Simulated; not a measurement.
# Y: candidate structures, part 3 of 3

3 trial structures of Y are relaxed, then compared.

DFT r2SCAN, scalar-relativistic, plane waves, PAW.

### 7 Candidate C: simple cubic type (Pm-3m, No. 221)

The structure is cubic, space group Pm-3m (No. 221). Conventional cell: a = 3.276 Å, b = 3.276 Å, c = 3.276 Å, α = 90.00°, β = 90.00°, γ = 90.00°. Y (site symmetry m-3m) is surrounded by 6 Y at 3.28 Å.

```cif
data_structure
_symmetry_space_group_name_H-M 'P 1'
_symmetry_Int_Tables_number 1
_cell_length_a 3.2757
_cell_length_b 3.2757
_cell_length_c 3.2757
_cell_angle_alpha 90.000
_cell_angle_beta 90.000
_cell_angle_gamma 90.000
_cell_volume 35.15
loop_
_atom_site_label
_atom_site_type_symbol
_atom_site_fract_x
_atom_site_fract_y
_atom_site_fract_z
_atom_site_occupancy
Y1 Y 0.00000 0.00000 0.00000 1
```

### 8 Quick check of gap, pressure and forces (candidate C)

The input, input.yaml:

```yaml
crystal:
  lattice:
    - [3.2757018371, 0.0, 0.0]
    - [0.0, 3.2757018371, 0.0]
    - [0.0, 0.0, 3.2757018371]
  atoms:
    - { symbol: "Y", position: [0.0, 0.0, 0.0] }
basis:
  ecutwfc: 500
kpoints:
  mp_grid: { grid: [6, 6, 6] }
hamiltonian:
  xc: r2scan
scf:
  occupations: { method: gaussian, width: 0.1 }
  lower_state_search: "off"
output:
  forces: true
  stress: true
  eigenvalues: true
```

Output (excerpt; [...] marks lines left out):

```text
[...]
SCF converged after 6 iterations
Free energy (F): -3858.875755 eV
[...]
E sigma→0 (E₀):  -3858.870174 eV
Entropy (-TS):   -0.011161 eV (-11.161 meV/atom)
Fermi energy:    8.737912 eV
[...]
--- Forces (eV/Å), atoms counted from 1 ---
  atom   1  Y     -0.00000000    -0.00000000     0.00000000
[...]
--- Stress (GPa, compression-positive) ---
       -0.723414       0.000000       0.000000
       -0.000000      -0.723414       0.000000
       -0.000000       0.000000      -0.723414
  P = ⅓ Tr σ = -0.7234 GPa (-7.234 kbar)
--- Band table (eV; the first three rows and the last of 20) ---
  k-point 0: bands = ["-35.9693", "-14.9692", "-14.9692", "-14.9692", "3.9533", "8.1693", "8.1693", "14.0953", "14.0953", "14.0953"]
[...]
```

Wall time 1.1 s (1 thread of an x86-64 CPU, shared host); peak memory 0.39 GiB.

Read-out: pressure -0.7 GPa, largest force 0.00 eV/Å, gap on this mesh none (metal). By this gap the next run takes a mesh of 16×16×16.

### 9 The relaxation (candidate C)

Changes to input.yaml since step 8:

```diff
@@ -10,3 +10,3 @@
 kpoints:
-  mp_grid: { grid: [6, 6, 6] }
+  mp_grid: { grid: [16, 16, 16] }
 hamiltonian:
@@ -15,3 +15,2 @@
   occupations: { method: gaussian, width: 0.1 }
-  lower_state_search: "off"
 output:
@@ -20 +19,6 @@
   eigenvalues: true
+relax:
+  adjacent_minimum: "off"
+  f_tol: 0.01
+  max_steps: 80
+  cell: { stress_tol: 0.05 }
```

Output (excerpt; [...] marks lines left out):

```text
Warning: RAYON_NUM_THREADS=1 ignored (pool sized by the plan → 1); use --threads N
[...]
[... 3 set-up lines as earlier in the session ...]
[...]
Crystal: 1 atoms, lattice volume = 35.149 Å³
Basis set: ecut = 500 eV, 895 PW (Γ), exchange–correlation on 96×96×96 points (64 copies of the dense FFT grid, shifted against one another)
[...]
--- Relaxed structure (3 steps of the walk, 3 accepted, 1 SCFs on fresh bases) ---
  F+E_penalty+E_count = -3858.85655589 eV   max|allowed force component| = 0.000e0 eV/Å   (the final SCF, on the basis selected at the relaxed cell)
  cell:  # Å, volume = 34.4647 Å³
    - [3.254304893999329, 6.419766481290786e-35, 1.925929944387236e-34]
    - [5.777789833161707e-34, 3.254304893999329, 0.0]
    - [6.419766481290786e-35, 0.0, 3.254304893999329]
  atoms:
    - { symbol: Y, position: [0.0, 0.0, 0.0] }
```

Wall time 16 s (1 thread of an x86-64 CPU, shared host); peak memory 0.47 GiB.

Relaxation path:

```
step  energy from step 1 (eV/cell)  largest force component (eV/Å)  pressure (GPa)  volume (Å³)
   1                        0.0000                          0.0000           -0.50        35.15
   2                       -0.0010                          0.0000           -0.15        34.67
   3                       -0.0011                          0.0000            0.01        34.46
   4                       -0.0011                          0.0000            0.00        34.46
```

Step 1 is the start. Step 4 repeats the geometry before it on a plane-wave basis chosen anew for that cell, so its energy need not be comparable with the rows above.

|  | before | after | change |
| --- | --- | --- | --- |
| a (Å) | 3.276 | 3.254 | -0.7 % |
| b (Å) | 3.276 | 3.254 | -0.7 % |
| c (Å) | 3.276 | 3.254 | -0.7 % |
| volume (Å³/atom) | 35.15 | 34.46 | -1.9 % |
| shortest distance (Å) | 3.276 | 3.254 | -0.7 % |
| space group (0.01 Å) | Pm-3m | Pm-3m | same |

The run keeps the 48 symmetry operations of the start, so it could not have lowered the symmetry.

### 10 Results

This closing draws on all 3 parts. Changes of volume or cell count from the first structure of part 1.

```
candidate                                start  space group at the end  atoms  volume (Å³/atom)  energy above the lowest (meV/atom)  gap on the mesh (eV)
        B   alpha-mercury type (R-3m, No. 166)                   Fm-3m      1             33.16                                 0.0                  0.00
        A  indium (bct) type (I4/mmm, No. 139)                   Fm-3m      1             33.17                                 0.4                  0.00
        C   simple cubic type (Pm-3m, No. 221)                   Pm-3m      1             34.46                               809.7                  0.00
```

In words: B and A end within 0.4 meV/atom of each other in the same space group, most likely the same structure. The ranking holds among these candidates alone. Candidate A, B ended in another space group than at the start: I4/mmm to Fm-3m, R-3m to Fm-3m.
